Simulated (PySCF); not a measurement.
# Si₄NH₁₁: NMR shifts, electronic excitations and K edges in gas and solvents, part 2 of 2

PySCF 2.14.0. Atoms count from 0. The steps go on from the part before.

### 6 Ultraviolet spectrum: CAM-B3LYP/def2-SVPD in cyclohexane

Job settings and geometry (Å):

```
{"job": {"kind": "uv", "xc": "CAM-B3LYP", "basis": "def2-SVPD", "solvent": "cyclohexane", "nstates": 6, "ntriplets": 0}, "charge": 0, "multiplicity": 1}
Si     2.790480    -0.188014     0.486161
Si     0.930138    -0.413836    -0.931672
N     -0.517670     0.249095    -0.172210
Si    -1.461356    -0.749100     0.923836
Si    -0.840849     1.973053    -0.283401
H      4.029448    -0.747835    -0.139456
H      2.535472    -0.907604     1.773584
H      3.019734     1.258602     0.794583
H      0.696789    -1.860479    -1.231954
H      1.181640     0.320019    -2.210768
H     -2.878777    -0.279856     0.908860
H     -1.378497    -2.168638     0.469141
H     -0.962242    -0.679625     2.333420
H     -0.175792     2.750541     0.809418
H     -0.324656     2.473178    -1.591991
H     -2.313628     2.198063    -0.184720
```

With the program's defaults for keys left out, this is: TDDFT CAM-B3LYP/def2-SVPD, vertical, IEF-PCM cyclohexane (non-equilibrium linear response), core orbitals frozen in the response.

Output:

```text
coarse grid: 14384 points
cycle   1  E = -1218.7632634195  dE = -2.045e-01  |g| = 4.435e-01  |ddm| = 4.271e+00
cycle   2  E = -1218.7482106118  dE =  1.505e-02  |g| = 5.308e-01  |ddm| = 1.107e+00
cycle   3  E = -1218.8098623171  dE = -6.165e-02  |g| = 6.316e-02  |ddm| = 5.893e-01
cycle   4  E = -1218.8109545160  dE = -1.092e-03  |g| = 1.353e-02  |ddm| = 1.325e-01
cycle   5  E = -1218.8110214056  dE = -6.689e-05  |g| = 1.514e-03  |ddm| = 3.519e-02
cycle   6  E = -1218.8110223237  dE = -9.182e-07  |g| = 4.037e-04  |ddm| = 4.281e-03
final grid: 117792 points
cycle   7  E = -1218.9636943054  dE = -5.121e-06  |g| = 1.609e-03  |ddm| = 2.565e-02
cycle   8  E = -1218.9636938446  dE =  4.608e-07  |g| = 2.214e-03  |ddm| = 4.661e-03
cycle   9  E = -1218.9636949124  dE = -1.068e-06  |g| = 6.976e-05  |ddm| = 2.152e-03
cycle  10  E = -1218.9636949146  dE = -2.126e-09  |g| = 2.556e-05  |ddm| = 2.916e-04
cycle  11  E = -1218.9636949148  dE = -2.565e-10  |g| = 5.513e-06  |ddm| = 7.548e-05
converged SCF energy = -1218.9636949148

Static polarisability (au): isotropic 132.791, principal 123.470 129.595 145.307

Singlet excitations
state   eV       nm        f      main configurations
  1   5.7753    214.7   0.00702   H->L 0.95
  2   6.4855    191.2   0.00428   H->L+3 0.94
  3   6.7167    184.6   0.01300   H->L+1 0.60, H->L+2 0.16, H->L+4 0.14
  4   6.9654    178.0   0.21471   H->L+2 0.67, H->L+1 0.14
  5   7.0190    176.6   0.02353   H->L+6 0.47, H-1->L 0.18, H->L+7 0.10
  6   7.2730    170.5   0.01501   H-1->L 0.28, H->L+4 0.21, H->L+7 0.15
```

Run time: 67 s. Hardware: 1 thread, shared host.

In short: HOMO -8.48 eV, LUMO 0.55 eV; lowest singlet 5.78 eV.

### 7 Ultraviolet spectrum: CAM-B3LYP/def2-SVPD in dichloromethane

Settings changed since step 6:

```diff
@@ -1,2 +1,2 @@
-{"job": {"kind": "uv", "xc": "CAM-B3LYP", "basis": "def2-SVPD", "solvent": "cyclohexane", "nstates": 6, "ntriplets": 0}, "charge": 0, "multiplicity": 1}
+{"job": {"kind": "uv", "xc": "CAM-B3LYP", "basis": "def2-SVPD", "solvent": "dichloromethane", "nstates": 6, "ntriplets": 0}, "charge": 0, "multiplicity": 1}
 Si     2.790480    -0.188014     0.486161
```

With the program's defaults for keys left out, this is: TDDFT CAM-B3LYP/def2-SVPD, vertical, IEF-PCM dichloromethane (non-equilibrium linear response), core orbitals frozen in the response.

Output:

```text
coarse grid: 14384 points
cycle   1  E = -1218.7639265125  dE = -2.049e-01  |g| = 4.420e-01  |ddm| = 4.274e+00
cycle   2  E = -1218.7495874508  dE =  1.434e-02  |g| = 5.270e-01  |ddm| = 1.119e+00
cycle   3  E = -1218.8102913534  dE = -6.070e-02  |g| = 6.154e-02  |ddm| = 5.846e-01
cycle   4  E = -1218.8113315312  dE = -1.040e-03  |g| = 1.252e-02  |ddm| = 1.313e-01
cycle   5  E = -1218.8113884132  dE = -5.688e-05  |g| = 1.223e-03  |ddm| = 3.573e-02
cycle   6  E = -1218.8113890667  dE = -6.535e-07  |g| = 4.006e-04  |ddm| = 3.987e-03
final grid: 117792 points
cycle   7  E = -1218.9640612059  dE = -5.140e-06  |g| = 1.596e-03  |ddm| = 2.563e-02
cycle   8  E = -1218.9640607764  dE =  4.295e-07  |g| = 2.177e-03  |ddm| = 4.602e-03
cycle   9  E = -1218.9640618044  dE = -1.028e-06  |g| = 7.155e-05  |ddm| = 2.120e-03
cycle  10  E = -1218.9640618067  dE = -2.317e-09  |g| = 2.640e-05  |ddm| = 3.010e-04
cycle  11  E = -1218.9640618070  dE = -2.776e-10  |g| = 5.307e-06  |ddm| = 7.781e-05
converged SCF energy = -1218.9640618070

Static polarisability (au): isotropic 154.783, principal 147.557 151.524 165.268

Singlet excitations
state   eV       nm        f      main configurations
  1   5.7867    214.3   0.00701   H->L 0.95
  2   6.4986    190.8   0.00434   H->L+3 0.94
  3   6.7289    184.3   0.01506   H->L+1 0.59, H->L+2 0.15, H->L+4 0.15
  4   6.9624    178.1   0.21995   H->L+2 0.67, H->L+1 0.14
  5   7.0332    176.3   0.02444   H->L+6 0.49, H-1->L 0.18, H->L+7 0.11
  6   7.2833    170.2   0.01250   H-1->L 0.28, H->L+4 0.23, H->L+7 0.14
```

Wall time 71 s (1 thread, shared host).

In short: HOMO -8.42 eV, LUMO 0.61 eV; lowest singlet 5.79 eV.

### 8 Core excitations: BHandHLYP/def2-SVPD+aug-pcX-1+pcseg-1

Settings changed since step 7:

```diff
@@ -1,2 +1,2 @@
-{"job": {"kind": "uv", "xc": "CAM-B3LYP", "basis": "def2-SVPD", "solvent": "dichloromethane", "nstates": 6, "ntriplets": 0}, "charge": 0, "multiplicity": 1}
+{"job": {"kind": "xas", "xc": "BHandHLYP", "basis": {"default": "aug-pcX-1", "H": "pcseg-1", "Si": "def2-SVPD"}}, "charge": 0, "multiplicity": 1}
 Si     2.790480    -0.188014     0.486161
```

With the program's defaults for keys left out, this is: core-valence-separated TDA BHandHLYP/aug-pcX-1 H:pcseg-1 Si:def2-SVPD, K edges, non-relativistic, gas phase.

Output:

```text
coarse grid: 14384 points
cycle   1  E = -1218.8298999404  dE = -2.394e-01  |g| = 3.992e-01  |ddm| = 3.804e+00
cycle   2  E = -1218.8310430489  dE = -1.143e-03  |g| = 4.285e-01  |ddm| = 6.861e-01
cycle   3  E = -1218.8697237501  dE = -3.868e-02  |g| = 6.304e-02  |ddm| = 3.710e-01
cycle   4  E = -1218.8707186042  dE = -9.949e-04  |g| = 1.288e-02  |ddm| = 9.189e-02
cycle   5  E = -1218.8707798614  dE = -6.126e-05  |g| = 1.807e-03  |ddm| = 2.835e-02
cycle   6  E = -1218.8707809757  dE = -1.114e-06  |g| = 4.233e-04  |ddm| = 3.044e-03
final grid: 117792 points
cycle   7  E = -1218.9710555571  dE = -8.817e-06  |g| = 1.487e-03  |ddm| = 1.700e-02
cycle   8  E = -1218.9710552934  dE =  2.637e-07  |g| = 1.897e-03  |ddm| = 3.530e-03
cycle   9  E = -1218.9710560584  dE = -7.650e-07  |g| = 8.112e-05  |ddm| = 1.453e-03
cycle  10  E = -1218.9710560604  dE = -1.992e-09  |g| = 2.471e-05  |ddm| = 2.310e-04
cycle  11  E = -1218.9710560606  dE = -2.299e-10  |g| = 4.339e-06  |ddm| = 6.086e-05
converged SCF energy = -1218.9710560606

N K edge
   eV          f      from atoms
  398.752   0.00334   N2
  399.991   0.01174   N2
  400.038   0.02850   N2
  400.260   0.01620   N2
  400.360   0.00521   N2
  400.477   0.02297   N2
  400.820   0.00205   N2
  401.509   0.00058   N2
```

Wall time 28 s (1 thread, shared host).

### 9 Comparing the runs: NMR shifts

Shifts (ppm), means over like atoms, with basis size and wall time:

```
                             run    H8   H10    H5    Si1    Si3     Si0    N2  functions  time
    PBE0/pcSseg-1 in cyclohexane  5.22  4.76  3.49  -27.2  -39.3  -112.3  -5.7        168  59 s
PBE0/pcSseg-1 in dichloromethane  5.20  4.74  3.46  -27.0  -39.3  -112.0  -4.0        168  50 s
```

The continuum's effect on the ground state:

```
        solvent     ε  polarisation energy (Eh)  μ (D)
    cyclohexane  2.02                   -0.0003   0.33
dichloromethane  8.93                   -0.0007   0.36
```

### 10 Comparing the runs: electronic excitations

Excitations and ground-state properties, with basis size and wall time:

```
                                   run  lowest singlet (eV)  brightest (eV)      f  gap (eV)  α (Å³)  μ (D)  functions  time
                   CAM-B3LYP/def2-SVPD                 5.78            7.00  0.131      9.02   17.45   0.23        204  82 s
    CAM-B3LYP/def2-SVPD in cyclohexane                 5.78            6.97  0.215      9.02   19.68   0.25        204  67 s
CAM-B3LYP/def2-SVPD in dichloromethane                 5.79            6.96  0.220      9.03   22.94   0.27        204  71 s
```

The continuum's effect on the ground state:

```
        solvent     ε  polarisation energy (Eh)  μ (D)
    cyclohexane  2.02                   -0.0003   0.25
dichloromethane  8.93                   -0.0007   0.27
```

### 11 Summary of results

The summary covers parts 1 to 2.

```
                                                                             quantity                                                  value
                                                                          point group                                                     Cs
                                                 rotational constants (main isotopes)                                   2.28, 1.14, 0.94 GHz
  ¹H shifts against TMS (PBE0/pcSseg-1, cyclohexane, means over atoms taken as alike)                                   5.22, 4.76, 3.49 ppm
²⁹Si shifts against TMS (PBE0/pcSseg-1, cyclohexane, means over atoms taken as alike)                               -27.2, -39.3, -112.3 ppm
                                  ¹⁵N shifts against NH3 (PBE0/pcSseg-1, cyclohexane)                                               -5.7 ppm
                                                 lowest singlet (CAM-B3LYP/def2-SVPD)                            5.78 eV (215 nm), f = 0.005
                                             brightest single state of those computed                            state 4, 7.00 eV, f = 0.131
                                                                             N K edge  first line 398.75 eV, strongest 400.04 eV (f = 0.029)
                                                             range of the shift of N2                                       -5.7 to -4.0 ppm
                                                          range of the lowest singlet                                        5.78 to 5.79 eV
```

Over 4 steps the energy fell by 0.208 eV; of the close pairs, Si0–Si1 changed most, 2.304 to 2.350 Å. At PBE0/pcSseg-1: The largest span, 145 ppm, is at Si1, where the paramagnetic term is -501 ppm. The lowest singlet, at 5.78 eV, is HOMO→LUMO 0.95 and is weak; of the 6 states computed, the strongest absorption comes from states 4 to 5 together at 7.00 eV. At the N edge the strongest single line lifts a 1s electron of N2 into several orbitals, led by LUMO+5 (weight 0.47), 1.3 eV above the first line. Absolute edge energies from this method are off by several eV; spacings are better. In ppm, N2 moves most: its shift spreads over 1.7 ppm, from -5.7 (PBE0/pcSseg-1 in cyclohexane) to -4.0 (PBE0/pcSseg-1 in dichloromethane). Most of that comes from the computed reference, not from the atom's own shielding. The continuum holds electrostatics alone: no hydrogen bonds to the solvent, and the gas-phase geometry is kept. The lowest singlet runs from 5.78 eV (CAM-B3LYP/def2-SVPD in cyclohexane) to 5.79 eV (CAM-B3LYP/def2-SVPD in dichloromethane), while the orbital gap spans 9.02 to 9.03 eV. The lowest state need not be the same one in every run.
